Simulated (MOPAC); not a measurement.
# PM6-D3H4 run of [BF4]− (tetrafluoroborate)

Aim: the vertical ionisation energy of [BF4]− (tetrafluoroborate) at PM6-D3H4, from 2 runs. 

The calculation is run with MOPAC 23.2.5.

2 further runs of the same task are left out: 2 set aside as unsound or not needed.

## (1) Starting point

[BF4]−: 5 atoms, total charge -1, spin state singlet. SMILES: `F[B-](F)(F)F`. Geometry: optimised at PM6-D3H4.

Bond lengths: F1–B2 1.368 Å, B2–F3 1.368 Å, B2–F4 1.368 Å, B2–F5 1.368 Å. Angles: F1–B2–F3 109.5°, F1–B2–F4 109.5°, F1–B2–F5 109.5°, F3–B2–F4 109.5°, F3–B2–F5 109.5°, F4–B2–F5 109.5°.

## (2) The harmonic vibrations at PM6-D3H4

input.mop reads:

```
PM6-D3H4 SINGLET THERMO(200,600,200) FORCE CHARGE=-1 AUX(PRECISION=9) THREADS=1
BF4 charge -1

F     -0.046196 1    -0.046686 1     1.359068 1
B      0.005415 1    -0.002655 1    -0.007149 1
F      0.930223 1    -0.904178 1    -0.457826 1
F     -1.223638 1    -0.315026 1    -0.520018 1
F      0.361170 1     1.255351 1    -0.409679 1
```

The run is started by

```bash
mopac input.mop
```

input.out:

```text
MOPAC v23.2.5
PM6-D3H4 CALCULATION RESULTS
[...]
           Empirical Formula: F4 B  =     5 atoms
      MOLECULAR POINT GROUP   :   Td
[...]
 DIPOLE           X         Y         Z       TOTAL
 POINT-CHG.    -6.570     0.000    -0.000     6.570
 HYBRID         0.000     0.000     0.000     0.000
 SUM           -6.570     0.000    -0.000     6.570
          GRADIENT NORM =   0.02804
[...]
          ZERO POINT ENERGY       9.003 KCAL/MOL
[...]
 FREQUENCY           259.17         F 1 -- B 2         +25.0% ( 39.5%)      0.0%
[...]
 FREQUENCY           394.87         B 2 -- F 3         +29.4% (109.4%)      0.3%
[...]
 FREQUENCY           808.68         F 1 -- B 2         +25.0% ( 45.1%)    100.0%
[...]
 FREQUENCY          1262.08         B 2 -- F 5         +32.2% ( 92.4%)     94.9%
[...]
   TEMP. (K)   PARTITION FUNCTION   H.O.F.    ENTHALPY  HEAT CAPACITY ENTROPY
                                   KCAL/MOL   CAL/MOLE    CAL/K/MOL  CAL/K/MOL
 298.00  VIB.     0.3267D+01                  1257.2324     9.0741     6.5715
         ROT.     0.5871D+04                   888.2803     2.9808    20.2254
         INT.     0.1918D+05                  2145.5127    12.0549    26.7969
         TRA.     0.7819D+27                  1480.4672     4.9680    39.2939
         TOT.                     -422.436    3625.9798    17.0229    66.0908
 200.00  VIB.     0.1683D+01                   489.9658     6.4239     3.4844
         ROT.     0.3228D+04                   596.1613     2.9808    19.0367
[...]
           FORCE CONSTANT IN CARTESIAN COORDINATES (Millidynes/A)
    ATOM   CHEMICAL       X               Y               Z
   NUMBER   SYMBOL  FORCE CONSTANT  FORCE CONSTANT  FORCE CONSTANT
      1       F        5.959996        0.468420        0.468420
      2       B        7.582333        7.582333        7.582333
      3       F        1.078681        5.349734        0.468420
      4       F        1.078473        1.688948        4.129414
      5       F        1.078631        1.688678        4.129527
[...]
 * JOB ENDED NORMALLY *
[...]
```

Wall time 0.06 s (1 thread of Intel Xeon 6975P-C (Granite Rapids), shared host).

## (3) Doublet neutral BF4: a single-point energy at PM6-D3H4

bf4.mop reads:

```
PM6-D3H4 DISP UHF 1SCF AUX(PRECISION=6) T=10M THREADS=1
BF4, PM6-D3H4

F     -0.046196 1    -0.046686 1     1.359068 1
B      0.005415 1    -0.002655 1    -0.007149 1
F      0.930223 1    -0.904178 1    -0.457826 1
F     -1.223638 1    -0.315026 1    -0.520018 1
F      0.361170 1     1.255351 1    -0.409679 1
```

The run is started by

```bash
mopac bf4.mop
```

bf4.out:

```text
MOPAC v23.2.5
PM6-D3H4 CALCULATION RESULTS
[...]
           Empirical Formula: F4 B  =     5 atoms
      MOLECULAR POINT GROUP   :   Td
[...]
     SCF FIELD WAS ACHIEVED
[...]
                              SUM =       -237.44217 KCAL/MOL = FINAL HEAT OF FORMATION
          TOTAL ENERGY            =      -1941.62417 EV
          ELECTRONIC ENERGY       =      -4251.57816 EV
          CORE-CORE REPULSION     =       2309.95399 EV
          COSMO AREA              =         88.41 SQUARE ANGSTROMS
          COSMO VOLUME            =         70.72 CUBIC ANGSTROMS
          IONIZATION POTENTIAL    =         14.507512 EV
          ALPHA SOMO LUMO (EV)    =        -14.508  0.786
          BETA  SOMO LUMO (EV)    =        -15.102 -7.818
          NO. OF ALPHA ELECTRONS  =         16
          NO. OF BETA  ELECTRONS  =         15
          MOLECULAR WEIGHT        =         86.8036         POINT GROUP:  Td
[...]
                             CARTESIAN COORDINATES
   1    F       -0.046196000    -0.046686000     1.359068000
   2    B        0.005415000    -0.002655000    -0.007149000
   3    F        0.930223000    -0.904178000    -0.457826000
   4    F       -1.223638000    -0.315026000    -0.520018000
   5    F        0.361170000     1.255351000    -0.409679000
           Empirical Formula: F4 B  =     5 atoms
      MOLECULAR POINT GROUP   :   Td
[...]
              NET ATOMIC CHARGES AND DIPOLE CONTRIBUTIONS
  ATOM NO.   TYPE          CHARGE      No. of ELECS.   s-Pop       p-Pop
    1          F          -0.013564        7.0136     1.96167     5.05189
    2          B           0.582376        2.4176     0.88656     1.53106
    3          F          -0.276438        7.2764     1.95568     5.32076
    4          F          -0.015875        7.0159     1.96160     5.05428
    5          F          -0.276499        7.2765     1.95569     5.32081
 DIPOLE           X         Y         Z       TOTAL
 POINT-CHG.    -1.603    -0.447     1.083     1.986
 HYBRID         0.089     0.025    -0.062     0.111
 SUM           -1.515    -0.422     1.021     1.875
[...]
                    (S**2)  =    0.751801
[...]
 * JOB ENDED NORMALLY *
[...]
```

Wall time 0.04 s (1 thread of Intel Xeon 6975P-C (Granite Rapids), shared host).

## (4) Outcome

Level: PM6-D3H4.

| quantity | value |
| --- | --- |
| run 2, PM6-D3H4: heat of formation | -422.4 kcal/mol |
| doublet neutral BF4: total energy | -71.35337 Eh |
| doublet neutral BF4: dipole moment | 1.87 D |
| doublet neutral BF4: HOMO energy (over α and β) | -14.51 eV |
| doublet neutral BF4: LUMO energy (over α and β) | -7.82 eV |
| doublet neutral BF4: dispersion energy | -0.04 kJ/mol |
| doublet neutral BF4: heat of formation | -237.4 kcal/mol |
| doublet neutral BF4: ⟨S²⟩ | 0.752 |
| vertical detachment energy (to the doublet neutral) | 8.022 eV |

The vertical ionisation energy comes to 8.02 eV (774 kJ/mol).
